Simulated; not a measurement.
# SiC5: what a guessed cell relaxes into

Where does this trial cell of SiC5 go when cell and atoms are let free?

Method: DFT PBE, scalar-relativistic, plane waves, PAW.

### 1 The system as given

It takes space group P6/mmm (No. 191, hexagonal). Conventional cell: a = 4.959 Å, b = 4.959 Å, c = 4.041 Å, α = 90.00°, β = 90.00°, γ = 120.00°. Si (site symmetry 6/mmm) has 18 C at 2.86 to 3.20 Å as nearest neighbours. Around C (site symmetry -6m2) lie 6 C at 2.48 Å. C (site symmetry mmm) has 8 C at 2.48 Å as nearest neighbours.

Coordinates:

```cif
data_structure
_symmetry_space_group_name_H-M 'P 1'
_symmetry_Int_Tables_number 1
_cell_length_a 4.9586
_cell_length_b 4.9586
_cell_length_c 4.0406
_cell_angle_alpha 90.000
_cell_angle_beta 90.000
_cell_angle_gamma 120.000
_cell_volume 86.04
loop_
_atom_site_label
_atom_site_type_symbol
_atom_site_fract_x
_atom_site_fract_y
_atom_site_fract_z
_atom_site_occupancy
Si1 Si 0.00000 0.00000 0.00000 1
C1 C 0.33333 0.66667 0.00000 1
C2 C 0.66667 0.33333 0.00000 1
C3 C 0.50000 0.00000 0.50000 1
C4 C 0.50000 0.50000 0.50000 1
C5 C 0.00000 0.50000 0.50000 1
```

Recipe of the guess: species swapped into a database cell of HoNi5 (P6/mmm, No. 191), with Si on the Ho sites and C on the Ni sites. Lengths come from tabulated atomic sizes and are only a guess.

### 2 Probe: one point on a coarse mesh

Input file input.yaml:

```yaml
crystal:
  lattice:
    - [4.95855705, 0.0, 0.0]
    - [-2.47927852, 4.29423637, 0.0]
    - [0.0, 0.0, 4.04060759]
  atoms:
    - { symbol: Si, position: [0.0, 0.0, 0.0] }
    - { symbol: C, position: [0.33333333, 0.66666667, 0.0] }
    - { symbol: C, position: [0.66666667, 0.33333333, 0.0] }
    - { symbol: C, position: [0.5, 0.0, 0.5] }
    - { symbol: C, position: [0.5, 0.5, 0.5] }
    - { symbol: C, position: [0.0, 0.5, 0.5] }
basis:
  ecutwfc: 420
kpoints:
  mp_grid: { grid: [6, 6, 4] }
hamiltonian:
  xc: pbe
scf:
  occupations: { method: gaussian, width: 0.1 }
  lower_state_search: "off"
output:
  forces: true
  stress: true
  eigenvalues: true
```

Run with:

```
> dft run input.yaml --threads 1 --pin off --max-ram 2560MiB --backend cpu --events-out ev --progress --plain --runs-dir out
```

Log, cut to the lines that bear on the results:

```text
[...]
SCF converged after 6 iterations
Free energy (F): -1863.802832 eV
[...]
E sigma→0 (E₀):  -1863.791309 eV
Entropy (-TS):   -0.023046 eV (-3.841 meV/atom)
Fermi energy:    4.004050 eV
[...]
--- Forces (eV/Å), atoms counted from 1 ---
  atom   1  Si    -0.00000000     0.00000000     0.00000000
  atom   2  C      0.00000000    -0.00000000    -0.00000000
  atom   3  C      0.00000000     0.00000000     0.00000000
  atom   4  C      0.00000000     0.00000000     0.00000000
  atom   5  C      0.00000000    -0.00000000    -0.00000000
  atom   6  C      0.00000000    -0.00000000     0.00000000
[...]
--- Stress (GPa, compression-positive) ---
      -24.092763      -0.000000      -0.000000
       -0.000000     -24.092763      -0.000000
       -0.000000      -0.000000     -25.660026
  P = ⅓ Tr σ = -24.6152 GPa (-246.152 kbar)
--- Band table (eV; the first three rows and the last of 21) ---
  k-point 0: bands = ["-9.0181", "-4.4053", "-3.6232", "-3.6232", "-3.1288", "-1.2135", "-0.1877", "0.6121", "0.6121", "1.9145", "3.6745", "3.6745", "4.3162", "4.7647", "4.7647", "5.1796", "5.1796", "6.6584"]
[...]
```

It took 2.2 s on 1 thread of Intel Xeon at 2.70GHz, shared host; peak memory 0.36 GiB.

Read-out: pressure -24.6 GPa, largest force 0.00 eV/Å, gap on this mesh none (metal). A guess like this is first relaxed loosely on the coarse mesh.

### 3 Spin check on a coarse mesh

Input file input.yaml:

```yaml
crystal:
  lattice:
    - [4.95855705, 0.0, 0.0]
    - [-2.47927852, 4.29423637, 0.0]
    - [0.0, 0.0, 4.04060759]
  atoms:
    - { symbol: Si, position: [0.0, 0.0, 0.0] }
    - { symbol: C, position: [0.33333333, 0.66666667, 0.0], spin: 1.0 }
    - { symbol: C, position: [0.66666667, 0.33333333, 0.0], spin: 1.0 }
    - { symbol: C, position: [0.5, 0.0, 0.5], spin: 1.0 }
    - { symbol: C, position: [0.5, 0.5, 0.5], spin: 1.0 }
    - { symbol: C, position: [0.0, 0.5, 0.5], spin: 1.0 }
basis:
  ecutwfc: 420
kpoints:
  mp_grid: { grid: [6, 6, 4] }
hamiltonian:
  xc: pbe
scf:
  occupations: { method: gaussian, width: 0.1 }
  lower_state_search: "off"
output:
  forces: true
  stress: true
  eigenvalues: true
  populations: true
magnetization:
  spin_polarized: true
```

Run with:

```
> dft run input.yaml --threads 1 --pin off --max-ram 2560MiB --backend cpu --events-out ev --progress --plain --runs-dir out
```

Log, cut to the lines that bear on the results:

```text
[...]
SCF converged after 18 iterations
Magnetization: 0.0000 μB (12.0000 up, 12.0000 down)
Absolute magnetization: 0.0000 μB (∫|ρ↑−ρ↓|, with the PAW one-centre terms)
Spin contamination: 0.0000 ħ² per cell (⟨S²⟩ above its minimum at these occupations)
[...]
--- Löwdin populations: 6 sites ---
  site symbol       q [e]    m [muB]
     0     Si      3.3594     0.0000
     1      C      4.1271    -0.0000
     2      C      4.1271    -0.0000
     3      C      4.0987     0.0000
     4      C      4.0987     0.0000
     5      C      4.0987     0.0000
  spilling = 0.003765 (of n_electrons = 24.000000)
```

It took 9.1 s on 1 thread of Intel Xeon at 2.70GHz, shared host; peak memory 0.39 GiB.

By site:

| atom | Löwdin electrons |
| --- | --- |
| Si1 | 3.36 |
| C2 | 4.13 |
| C3 | 4.13 |
| C4 | 4.10 |
| C5 | 4.10 |
| C6 | 4.10 |

The same cell is solved with trial moments on C. The largest site moment that stays is 0.00 μB and the cell's total 0.00 μB. The workflow keeps spin only above 0.25 μB on a site, so the next run goes without spin.

(Part 1 of 3 ends here.)
